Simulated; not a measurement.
# Monolayer of SnSe2, 3 atoms, biaxial strain -4.0 %, part 2 of 2

unnamed code, PAW.

### Step 3. Single point with HSE06

The input, in.yaml:

```yaml
crystal:
  lattice:
    - [3.649434, 0.000000, 0.000000]
    - [-1.824717, 3.160503, 0.000000]
    - [0.000000, 0.000000, 18.000000]
  atoms:
    - { symbol: Sn, position: [0.000000, 0.000000, 0.500000] }
    - { symbol: Se, position: [0.333333, 0.666667, 0.591035] }
    - { symbol: Se, position: [0.666667, 0.333333, 0.408965] }
kpoints:
  mp_grid: { grid: [6, 6, 1] }
hamiltonian:
  xc: hse06
scf:
  occupations: { method: fermi_dirac, width: 0.01 }
output:
  forces: true
  eigenvalues: true
  populations: true
  eigenstates: { kpoints: [[0, 0, 0]], e_range: [-4.0, 4.0], localisation: true }
```

What it wrote:

```text
Pseudopotentials: kind: paw
Functional definition: HSE06
  parameter a = 0.25
  parameter omega = 0.11/bohr
  exchange = pbe_x - a*pbe_x_sr(omega) + a*exact_x_sr(omega)
  correlation = pbe_c
Crystal: 3 atoms, lattice volume = 207.613 Å³
Basis set: ecut = 420 eV, 3961 PW (Γ), exchange–correlation on 50×50×250 points (8 copies of the dense FFT grid, shifted against one another)
Bands: 28, of which v1, the nominal top of the filled ones, is band 23 counted from 1 (22 counted from 0)
Symmetry: 12 space group operations
Space group: P-3m1 (ITA 164), of the structure as read, at distance tolerance 5.9e-5 Å
k-points: 7 of 36
Non-local potential: Sn, projectors of the file, l = 0: 2, l = 1: 2, l = 2: 2, l = 3: 2
Non-local potential: Se, projectors of the file, l = 0: 2, l = 1: 2, l = 2: 3, l = 3: 1
PAW form: soft (Blöchl's): semilocal exchange-correlation on the pseudo side does not see the compensation charge
PAW frozen core: Sn, regenerated for the run's functional, and the local potential with it (the file was generated under x = pbe(κ = 0.804, μ = 0.2195149727645171), c = pbe(β = 0.06672455060314922))
PAW frozen core: Se, regenerated for the run's functional, and the local potential with it (the file was generated under x = pbe(κ = 0.804, μ = 0.2195149727645171), c = pbe(β = 0.06672455060314922))
PAW one-centre angular grid: Sn, 590 points (default); XC on 64 Gauss nodes
PAW one-centre angular grid: Se, 590 points (default); XC on 64 Gauss nodes
Initial density: superposition of atomic densities (neutral atoms: chi_scale 0, normalization atom), corrected by the library's trained network
Initial wavefunctions: pseudopotential atomic-orbital guess
Functional: x = pbe(κ = 0.804, μ = 0.2195149727645171), c = pbe(β = 0.06672455060314922), warm-up for x = pbe(κ = 0.804, μ = 0.2195149727645171) + 0.25 (exact − pbe) at short range (hse, ω = 0.20786987370883472 Å⁻¹), c = pbe(β = 0.06672455060314922); HSE06 as pw.x's `hse` composes it (authors' and Libxc's form: `xc: wpbeh`)
SCF iter   1: F=—  HF=-16963.135919 eV  |F-HF|=—  |Δ(HF+E_count)|=         —  Δρ=1.02e-3  dr2=3.02e-3  ethr=1.77e-3  ⟨swp⟩=11.3  Hψ=820  notcnv=1
preconditioner: auto → none  [insulator: Δε(μ)=0.601 eV  Ē_g=16.104 eV  σ=0.010 eV  W_gap=1.00  n_scr=42 (ndim 8)  ℏωp=13.1 eV  f_vac=0.636  D(μ)=0.00/eV (n_scr^D=0)]
SCF iter   2: F=—  HF=-16963.137573 eV  |F-HF|=—  |Δ(HF+E_count)|=   1.65e-3  Δρ=6.07e-4  dr2=2.28e-3  ethr=6.57e-6  ⟨swp⟩=6.9  Hψ=754  notcnv=0  defer=7
iter 3 solved again at ethr=4.60e-7 eV; its pass at ethr=4.97e-6 eV (dr2=2.12e-4 eV) is discarded
SCF iter   3: F=—  HF=-16963.137437 eV  |F-HF|=—  |Δ(HF+E_count)|=   1.35e-4  Δρ=3.66e-4  dr2=2.14e-4  ethr=4.60e-7  ⟨swp⟩=3.9  Hψ=940  notcnv=0  defer=3
SCF iter   4: F=-16963.138065 eV  HF=-16963.137958 eV  |F-HF|=1.07e-4  |Δ(HF+E_count)|=   5.20e-4  Δρ=1.32e-4  dr2=1.87e-5  ethr=4.60e-7  ⟨swp⟩=6.3  Hψ=517  notcnv=0  defer=6
SCF 1 stopped early in 4 iterations: F = -16963.138065 eV  dr2 = 1.87e-5
Initial density: handed on by an earlier stage of this run
Initial wavefunctions: those handed on with the density
Functional: x = pbe(κ = 0.804, μ = 0.2195149727645171) + 0.25 (exact − pbe) at short range (hse, ω = 0.20786987370883472 Å⁻¹), c = pbe(β = 0.06672455060314922); HSE06 as pw.x's `hse` composes it (authors' and Libxc's form: `xc: wpbeh`)
Exchange kernel: α = 0.2500, screened, ω = 0.2079 Å⁻¹, Wigner–Seitz truncation, v(0) = 1044.8742 eV·Å³, q-mesh 6×6×1, nearest image of the exchange supercell L = 18.00 Å, pair-density grid 18×18×75, without the augmentation charges, whose exchange is taken in its separable form by FFT convolution over the k-point mesh (sized by the pseudopotential files, 24×24×125 at the most), smooth part of the [...]
Frozen-core exchange: fock
SCF iter   1: F=—  HF=-16970.340030 eV  |F-HF|=—  |Δ(HF+E_count)|=         —  Δρ=3.50e-3  dr2=2.29e-2  ethr=4.06e-7  ⟨swp⟩=15.3  Hψ=1140  notcnv=1
preconditioner: auto → none  [insulator: Δε(μ)=1.230 eV  Ē_g=11.305 eV  σ=0.010 eV  W_gap=1.00  n_scr=42 (ndim 8)  ℏωp=10.3 eV  f_vac=0.636  D(μ)=0.00/eV (n_scr^D=0)]
SCF iter   2: F=—  HF=-16970.329333 eV  |F-HF|=—  |Δ(HF+E_count)|=   1.07e-2  Δρ=1.87e-3  dr2=1.20e-2  ethr=4.06e-7  ⟨swp⟩=7.0  Hψ=853  notcnv=0  defer=6
SCF iter   3: F=—  HF=-16970.327565 eV  |F-HF|=—  |Δ(HF+E_count)|=   1.77e-3  Δρ=9.04e-4  dr2=4.12e-3  ethr=4.06e-7  ⟨swp⟩=9.7  Hψ=851  notcnv=0  defer=1
SCF iter   4: F=—  HF=-16970.338063 eV  |F-HF|=—  |Δ(HF+E_count)|=   1.05e-2  Δρ=8.11e-4  dr2=1.06e-3  ethr=4.06e-7  ⟨swp⟩=5.9  Hψ=807  notcnv=0  defer=2
SCF iter   5: F=—  HF=-16970.337792 eV  |F-HF|=—  |Δ(HF+E_count)|=   2.70e-4  Δρ=3.01e-4  dr2=1.21e-4  ethr=4.06e-7  ⟨swp⟩=5.1  Hψ=579  notcnv=0
SCF iter   6: F=—  HF=-16970.337998 eV  |F-HF|=—  |Δ(HF+E_count)|=   2.06e-4  Δρ=1.11e-4  dr2=3.85e-5  ethr=2.11e-7  ⟨swp⟩=5.3  Hψ=491  notcnv=0  defer=1
SCF iter   7: F=-16970.337988 eV  HF=-16970.337988 eV  |F-HF|=3.62e-7  |Δ(HF+E_count)|=   9.44e-6  Δρ=1.72e-5  dr2=3.01e-6  ethr=7.87e-8  ⟨swp⟩=4.0  Hψ=404  notcnv=0  defer=2
SCF 2 stopped early in 7 iterations: F = -16970.337988 eV  dr2 = 3.01e-6
  Residual-converged pass: ⟨swp⟩=5.0  Hψ=668  notcnv=0  max |occ|·‖R‖ = 6.6e-6 eV (tolerance 6.7e-6 eV)  dr2=2.92e-6  dr2_onsite=5.05e-8  max |Δocc| = 0.0e0
[... from here the SCF cycle lines were not kept, up to the last twenty ...]
hybrid outer 1: dexx = +1.298e-2 eV, tail = 1.45e-4 eV
SCF iter   1: F=—  HF=-16970.338154 eV  |F-HF|=—  |Δ(HF+E_count)|=         —  Δρ=3.08e-5  dr2=2.05e-6  ethr=1.57e-6  ⟨swp⟩=4.3  Hψ=420  notcnv=0
preconditioner: auto → none  [insulator: Δε(μ)=1.244 eV  Ē_g=11.318 eV  σ=0.010 eV  W_gap=1.00  n_scr=42 (ndim 8)  ℏωp=10.3 eV  f_vac=0.637  D(μ)=0.00/eV (n_scr^D=0)]
SCF iter   2: F=—  HF=-16970.338156 eV  |F-HF|=—  |Δ(HF+E_count)|=   2.15e-6  Δρ=1.82e-5  dr2=5.38e-7  ethr=4.25e-9  ⟨swp⟩=4.1  Hψ=685  notcnv=0
SCF iter   3: F=—  HF=-16970.338156 eV  |F-HF|=—  |Δ(HF+E_count)|=   8.54e-8  Δρ=4.24e-6  dr2=1.50e-7  ethr=9.56e-10  ⟨swp⟩=4.3  Hψ=546  notcnv=0  defer=4
SCF iter   4: F=—  HF=-16970.338156 eV  |F-HF|=—  |Δ(HF+E_count)|=   7.27e-7  Δρ=2.47e-6  dr2=1.67e-8  ethr=1.17e-10  ⟨swp⟩=5.4  Hψ=686  notcnv=0  defer=1
SCF iter   5: F=—  HF=-16970.338156 eV  |F-HF|=—  |Δ(HF+E_count)|=   6.30e-9  Δρ=1.19e-6  dr2=4.61e-9  ethr=2.63e-11  ⟨swp⟩=3.1  Hψ=417  notcnv=0
SCF iter   6: F=—  HF=-16970.338156 eV  |F-HF|=—  |Δ(HF+E_count)|=   1.31e-8  Δρ=4.89e-7  dr2=1.12e-9  ethr=5.40e-12  ⟨swp⟩=4.6  Hψ=592  notcnv=0  defer=1
SCF iter   7: F=-16970.338156 eV  HF=-16970.338156 eV  |F-HF|=9.46e-11  |Δ(HF+E_count)|=  5.38e-10  Δρ=1.53e-7  dr2=1.32e-10  ethr=1.41e-12  ⟨swp⟩=3.3  Hψ=475  notcnv=0
SCF 3 converged in 7 iterations: F = -16970.338156 eV  dr2 = 1.32e-10
  Residual-converged pass: ⟨swp⟩=2.7  Hψ=451  notcnv=0  max |occ|·‖R‖ = 5.3e-7 eV (tolerance 5.4e-7 eV)  dr2=1.33e-10  dr2_onsite=1.60e-10  max |Δocc| = 0.0e0
hybrid outer 2: dexx = +9.116e-7 eV, tail = 4.18e-8 eV, Δε = 1.51e-3 eV (about 5.77e-5 eV left of the loop's levels), ΔF = 7.47e-3 eV/Å (tail 1.34e-3)
SCF iter   1: F=—  HF=-16970.338157 eV  |F-HF|=—  |Δ(HF+E_count)|=         —  Δρ=6.33e-7  dr2=4.71e-10  ethr=4.55e-10  ⟨swp⟩=6.7  Hψ=467  notcnv=0
SCF iter   2: F=-16970.338157 eV  HF=-16970.338157 eV  |F-HF|=3.64e-12  |Δ(HF+E_count)|=  6.66e-10  Δρ=2.29e-7  dr2=1.27e-10  ethr=1.11e-12 (applied; sched 1.00e-12)  ⟨swp⟩=4.1  Hψ=669  notcnv=0
SCF 4 converged in 2 iterations: F = -16970.338157 eV  dr2 = 1.27e-10
  Residual-converged pass: ⟨swp⟩=2.0  Hψ=295  notcnv=0  max |occ|·‖R‖ = 8.6e-7 eV (tolerance 8.8e-7 eV)  dr2=1.27e-10  dr2_onsite=5.76e-11  max |Δocc| = 0.0e0
hybrid outer 3: dexx = +4.909e-10 eV, tail = 3.84e-10 eV, Δε = 3.37e-5 eV (about 6.13e-6 eV left of the loop's levels), ΔF = 7.52e-5 eV/Å (tail 1.21e-4)
NSCF: frozen V_eff on 1 k-points
hybrid SCF converged: 3 outer / 16 inner (+4 warm-up), last move |dexx| = 4.91e-10 eV, tail = 3.84e-10 eV
Stability not checked: this state was not tested for a lower state beside it, because the functional holds exact exchange (a hybrid, or Hartree-Fock), whose exchange loop this test does not read (fock_operator; see scf.lower_state_search)
Free energy (F): -16970.338157 eV
Harris-Foulkes:  -16970.338157 eV  (|F-HF|=3.64e-12)
Internal energy: -16970.338157 eV  (E = F + TS)
E sigma→0 (E₀):  -16970.338157 eV
Fermi energy:    -0.268387 eV
--- Per-component energies (eV) ---
  E_band       = -1384.869184
  E_kinetic    = 424.869581
  E_local      = -31385.366776  (includes V_loc(G=0)·N_el)
  E_nonlocal   = -1224.340415
  E_hartree    = 15571.588997
  E_xc         = -467.317241
  E_vxc        = -233.807700  (∫ρ·V_xc dr)
  E_exx        = -173.252279  (= α·E_x^exact, valence–valence)
  E_paw        = -7918.545104  (= ΣΔE_a)
  E_vpaw       = 237.103893  (= ΣTr[D̂ρ^β])
  E_aug_tail   = -0.001177  (compensation charges beyond the density's cutoff)
  E_ewald      = 8203.909343
  E_core_change = -1.883087  (= ΣΔE_core)
  E_smearing   = -0.000000  (= −TS)
  E_closure    = 0.000000  (closes the sum)
  Σ components = -16970.338157   (vs F -16970.338157, Δ=3.64e-12)
--- Forces (eV/Å), atoms counted from 1 ---
  atom   1  Sn    -0.00000000     0.00000000     0.00000000
  atom   2  Se    -0.00000000    -0.00000000    -0.22062121
  atom   3  Se     0.00000000     0.00000000     0.22062121
  max |Σ_I F_I| component: 2.37e-30 eV/Å
--- Band table (eV; the first three rows and the last of 7) ---
  k-point 0: bands = ["-51.6177", "-51.6177", "-51.6174", "-51.6174", "-51.6135", "-51.6132", "-51.6121", "-51.6121", "-51.6121", "-51.6121", "-24.4368", "-24.4368", "-24.3534", "-24.3459", "-24.3459", "-16.5406", "-14.9682", "-7.6912", "-3.0210", "-1.3532", "-1.3532", "-0.8894", "-0.8894", "1.8326", "3.3994", "4.8728", "4.9055", "4.9055"]
  k-point 1: bands = ["-51.6177", "-51.6176", "-51.6175", "-51.6174", "-51.6134", "-51.6132", "-51.6121", "-51.6121", "-51.6120", "-51.6120", "-24.4539", "-24.4227", "-24.3576", "-24.3441", "-24.3412", "-16.1974", "-14.7026", "-7.6367", "-3.4958", "-2.8800", "-2.3153", "-2.1364", "-0.9171", "2.4141", "3.8559", "5.1438", "5.2601", "5.5143"]
  k-point 2: bands = ["-51.6176", "-51.6176", "-51.6175", "-51.6173", "-51.6132", "-51.6131", "-51.6121", "-51.6121", "-51.6117", "-51.6117", "-24.4935", "-24.4037", "-24.3766", "-24.3308", "-24.3154", "-15.2795", "-14.1459", "-8.1627", "-5.7093", "-4.0589", "-3.1019", "-2.3147", "-1.2679", "1.0275", "4.0301", "4.9362", "5.8574", "5.8716"]
  k-point 6: bands = ["-51.6175", "-51.6175", "-51.6175", "-51.6174", "-51.6129", "-51.6129", "-51.6118", "-51.6118", "-51.6118", "-51.6118", "-24.4587", "-24.4587", "-24.3495", "-24.3495", "-24.3053", "-13.9811", "-13.9811", "-8.9681", "-5.5160", "-5.5160", "-5.1779", "-2.4177", "-2.4177", "1.3532", "4.7320", "4.7320", "6.6249", "8.5231"]
--- Löwdin populations: 3 sites ---
  site symbol       q [e]
     0     Sn     13.2738
     1     Se     16.2870
     2     Se     16.2870
  spilling = 0.003307 (of n_electrons = 46.000000)
```

Run time: 51 s. Hardware: 1 × data-centre GPU with 2 threads, shared host; peak host memory 1.6 GiB.

Top filled level -0.889 eV, lowest empty level 0.355 eV: 1.24 eV apart at a 6×6×1 mesh.

The largest force by HSE06 is 0.22 eV/Å, on Se2: the geometry is not this level's minimum.

Planar mean of the electrostatic potential energy along c, from the vacuum level:

```csv
z (Å),v (eV)
0.00,0.00
0.29,0.00
0.58,0.00
0.86,0.00
1.15,0.00
1.58,0.00
1.87,0.00
2.16,0.00
2.45,0.00
2.74,0.00
3.02,0.00
3.31,0.00
3.60,0.00
3.89,0.00
4.18,0.00
4.61,-0.01
4.90,-0.02
5.18,-0.06
5.47,-0.15
5.76,-0.35
6.05,-0.86
6.34,-2.10
6.62,-5.01
6.91,-7.20
7.20,-8.09
7.63,-8.94
7.92,-9.66
8.21,-10.23
8.50,-9.78
8.78,-8.01
9.07,-7.35
9.36,-8.98
9.65,-10.15
9.94,-10.05
10.22,-9.28
10.66,-8.37
10.94,-7.73
11.23,-6.35
11.52,-3.39
11.81,-1.33
12.10,-0.55
12.38,-0.23
12.67,-0.09
12.96,-0.04
13.25,-0.02
13.68,0.00
13.97,0.00
14.26,0.00
14.54,0.00
14.83,0.00
15.12,0.00
15.41,0.00
15.70,0.00
15.98,0.00
16.27,0.00
16.70,0.00
16.99,0.00
17.28,0.00
17.57,0.00
17.86,0.00
```

The top filled level lies 6.04 eV and the lowest empty level 4.79 eV below the vacuum level.

### Step 4. r²SCAN single point

in.yaml, as its differences from that of step 3:

```diff
@@ -12,3 +12,3 @@
 hamiltonian:
-  xc: hse06
+  xc: r2scan
 scf:
```

What it wrote:

```text
[... 1 set-up line as earlier in the session ...]
Functional definition: r2SCAN
  parameter k0 = 0.174
  parameter k1 = 0.065
  parameter a1 = 4.9479
  exchange = r2scan_x(k0 = k0, k1 = k1, a1 = a1)
  correlation = r2scan_c
Crystal: 3 atoms, lattice volume = 207.613 Å³
Basis set: ecut = 500 eV, 5321 PW (Γ), exchange–correlation on 108×108×540 points (64 copies of the dense FFT grid, shifted against one another)
Bands: 28, of which v1, the nominal top of the filled ones, is band 23 counted from 1 (22 counted from 0)
[... 2 set-up lines as earlier in the session ...]
k-points: 7 of 36
[... 3 set-up lines as earlier in the session ...]
PAW frozen core: Sn, regenerated for the run's functional (the file was generated under x = pbe(κ = 0.804, μ = 0.2195149727645171), c = pbe(β = 0.06672455060314922))
PAW frozen core: Se, regenerated for the run's functional (the file was generated under x = pbe(κ = 0.804, μ = 0.2195149727645171), c = pbe(β = 0.06672455060314922))
PAW one-centre angular grid: Sn, 590 points (default); XC on 249 of its mesh's 2787 points in the sphere
PAW one-centre angular grid: Se, 590 points (default); XC on 160 Gauss nodes
[... 2 set-up lines as earlier in the session ...]
Functional: x = r2scan, c = r2scan; τ floored in thin density (d = 2e-4 eV/Å³)
SCF iter   1: F=—  HF=-16995.897511 eV  |F-HF|=—  |Δ(HF+E_count)|=         —  Δρ=3.88e-3  dr2=5.49e-2  dr2_τ=8.88e-3  ethr=1.77e-3  ⟨swp⟩=9.6  Hψ=1005  notcnv=0
preconditioner: auto → Resta (q_TF=auto, 2.122 Å⁻¹)  ε∞=1.9  [insulator: Δε(μ)=0.918 eV  Ē_g=10.637 eV  σ=0.010 eV  W_gap=1.00  n_scr=42 (ndim 8)  ℏωp=10.3 eV  f_vac=0.635  D(μ)=0.00/eV (n_scr^D=0)  ε∞_Penn≈1.9  vacuum switching on, ρ_ref=8.2e-3 e/Å³]
SCF iter   2: F=—  HF=-16995.920548 eV  |F-HF|=—  |Δ(HF+E_count)|=   2.30e-2  Δρ=1.65e-3  dr2=3.93e-3  dr2_τ=2.79e-4  ethr=1.19e-4  ⟨swp⟩=4.0  Hψ=467  notcnv=0  defer=7
SCF iter   3: F=—  HF=-16995.921436 eV  |F-HF|=—  |Δ(HF+E_count)|=   8.88e-4  Δρ=8.64e-4  dr2=1.01e-3  dr2_τ=1.73e-5  ethr=8.55e-6  ⟨swp⟩=2.9  Hψ=289  notcnv=0  defer=7
SCF iter   4: F=—  HF=-16995.921944 eV  |F-HF|=—  |Δ(HF+E_count)|=   5.08e-4  Δρ=1.25e-4  dr2=5.53e-5  dr2_τ=8.71e-7  ethr=2.19e-6  ⟨swp⟩=3.0  Hψ=283  notcnv=0  defer=7
SCF iter   5: F=—  HF=-16995.922068 eV  |F-HF|=—  |Δ(HF+E_count)|=   1.24e-4  Δρ=3.95e-5  dr2=2.30e-6  dr2_τ=5.03e-8  ethr=1.20e-7  ⟨swp⟩=3.0  Hψ=323  notcnv=0  defer=7
SCF iter   6: F=—  HF=-16995.922070 eV  |F-HF|=—  |Δ(HF+E_count)|=   1.67e-6  Δρ=8.83e-6  dr2=2.60e-7  dr2_τ=6.62e-9  ethr=5.00e-9  ⟨swp⟩=2.3  Hψ=276  notcnv=0  defer=7
SCF iter   7: F=-16995.922070 eV  HF=-16995.922070 eV  |F-HF|=1.46e-10  |Δ(HF+E_count)|=   1.44e-8  Δρ=2.16e-6  dr2=1.13e-8  dr2_τ=1.64e-10  ethr=2.17e-10  ⟨swp⟩=11.6  Hψ=878  notcnv=0
SCF 1 converged in 7 iterations: F = -16995.922070 eV  dr2 = 1.13e-8
NSCF: frozen V_eff on 1 k-points
SCF converged after 7 iterations
Free energy (F): -16995.922070 eV
Harris-Foulkes:  -16995.922070 eV  (|F-HF|=1.46e-10)
Internal energy: -16995.922070 eV  (E = F + TS)
E sigma→0 (E₀):  -16995.922070 eV
Fermi energy:    -0.228566 eV
--- Per-component energies (eV) ---
  E_band       = -1295.532223
  E_kinetic    = 427.481774
  E_local      = -31389.785514  (includes V_loc(G=0)·N_el)
  E_nonlocal   = -1222.099697
  E_hartree    = 15573.062368
  E_xc         = -570.694613
  E_vxc        = -315.569256  (∫ρ·V_xc dr)
  E_paw        = -8015.001081  (= ΣΔE_a)
  E_vpaw       = 41.302143  (= ΣTr[D̂ρ^β])
  E_aug_tail   = -0.000429  (compensation charges beyond the density's cutoff)
  E_vtau       = 17.007492  (kinetic-family band-sum trace: ∫τ·v_τ [+ j·A + Jᵃ·Aᵃ] dr)
  E_ewald      = 8203.909343
  E_core_change = -2.794221  (= ΣΔE_core)
  E_smearing   = -0.000000  (= −TS)
  E_closure    = -0.000000  (closes the sum)
  Σ components = -16995.922070   (vs F -16995.922070, Δ=0.00e0)
--- Forces (eV/Å), atoms counted from 1 ---
  atom   1  Sn    -0.00000000     0.00000000     0.00000000
  atom   2  Se     0.00000000    -0.00000000    -0.08738981
  atom   3  Se    -0.00000000     0.00000000     0.08738981
  max |Σ_I F_I| component: 4.63e-18 eV/Å
--- Band table (eV; the first three rows and the last of 7) ---
  k-point 0: bands = ["-48.3868", "-48.3868", "-48.3866", "-48.3866", "-48.3835", "-48.3833", "-48.3802", "-48.3802", "-48.3801", "-48.3801", "-22.8541", "-22.8541", "-22.7832", "-22.7692", "-22.7692", "-15.4786", "-14.0052", "-7.0583", "-2.6736", "-1.0887", "-1.0887", "-0.6728", "-0.6728", "1.7108", "3.3809", "4.6253", "4.6253", "5.0706"]
  k-point 1: bands = ["-48.3869", "-48.3868", "-48.3867", "-48.3866", "-48.3833", "-48.3831", "-48.3802", "-48.3801", "-48.3800", "-48.3798", "-22.8692", "-22.8370", "-22.7837", "-22.7709", "-22.7700", "-15.1546", "-13.7516", "-7.0154", "-3.1029", "-2.5349", "-2.0052", "-1.8281", "-0.6977", "2.1783", "3.8242", "5.0525", "5.1938", "5.5269"]
  k-point 2: bands = ["-48.3870", "-48.3869", "-48.3867", "-48.3866", "-48.3830", "-48.3829", "-48.3801", "-48.3801", "-48.3794", "-48.3793", "-22.9073", "-22.8116", "-22.8055", "-22.7623", "-22.7449", "-14.2914", "-13.2221", "-7.5141", "-5.1603", "-3.6288", "-2.7377", "-2.0125", "-1.0238", "0.8611", "3.9443", "4.8411", "5.5383", "5.7384"]
  k-point 6: bands = ["-48.3871", "-48.3868", "-48.3868", "-48.3867", "-48.3826", "-48.3826", "-48.3796", "-48.3796", "-48.3796", "-48.3795", "-22.8685", "-22.8685", "-22.7810", "-22.7810", "-22.7346", "-13.0713", "-13.0713", "-8.2752", "-4.9752", "-4.9752", "-4.6749", "-2.1051", "-2.1051", "1.1373", "4.5514", "4.5514", "6.3698", "8.4862"]
--- Löwdin populations: 3 sites ---
  site symbol       q [e]
     0     Sn     13.2653
     1     Se     16.2927
     2     Se     16.2927
  spilling = 0.003248 (of n_electrons = 46.000000)
```

Wall time 36 s (1 × data-centre GPU with 2 threads, shared host); peak host memory 1.4 GiB.

Top filled level -0.673 eV, lowest empty level 0.218 eV: 0.89 eV apart at a 6×6×1 mesh.

The largest force by r²SCAN is only 0.09 eV/Å (on Se2), so the positions lie close to this level's own in this cell.

The top filled level lies 5.82 eV and the lowest empty level 4.93 eV below the vacuum level.

### Step 5. Outcome

This closing draws on all 2 parts.

```
             level        time  k points  top filled to lowest empty (eV)  top filled below vacuum (eV)  energy (eV/atom)
PBEsol, relaxation  26 s (GPU)     9×9×1                             0.58                          5.51        -5599.6827
             HSE06  51 s (GPU)     6×6×1                             1.24                          6.04        -5656.7794
            r²SCAN  36 s (GPU)     6×6×1                             0.89                          5.82        -5665.3074
```

```
     quantity                             value
   relaxation  2 recorded steps, 0.03 eV gained
largest shift     0.05 Å (Se3 and others alike)
```

Relaxation gains 0.03 eV, with shifts up to 0.05 Å (Se3 and others alike). At the same k points, r²SCAN gives a spacing 0.35 eV smaller than the 1.24 eV of HSE06. Rows on different k points differ by sampling as well as by level. The price of HSE06 is about 1.4 times the time of r²SCAN here. Spin–orbit coupling is left out, which matters for the band edges of the heavier elements here.
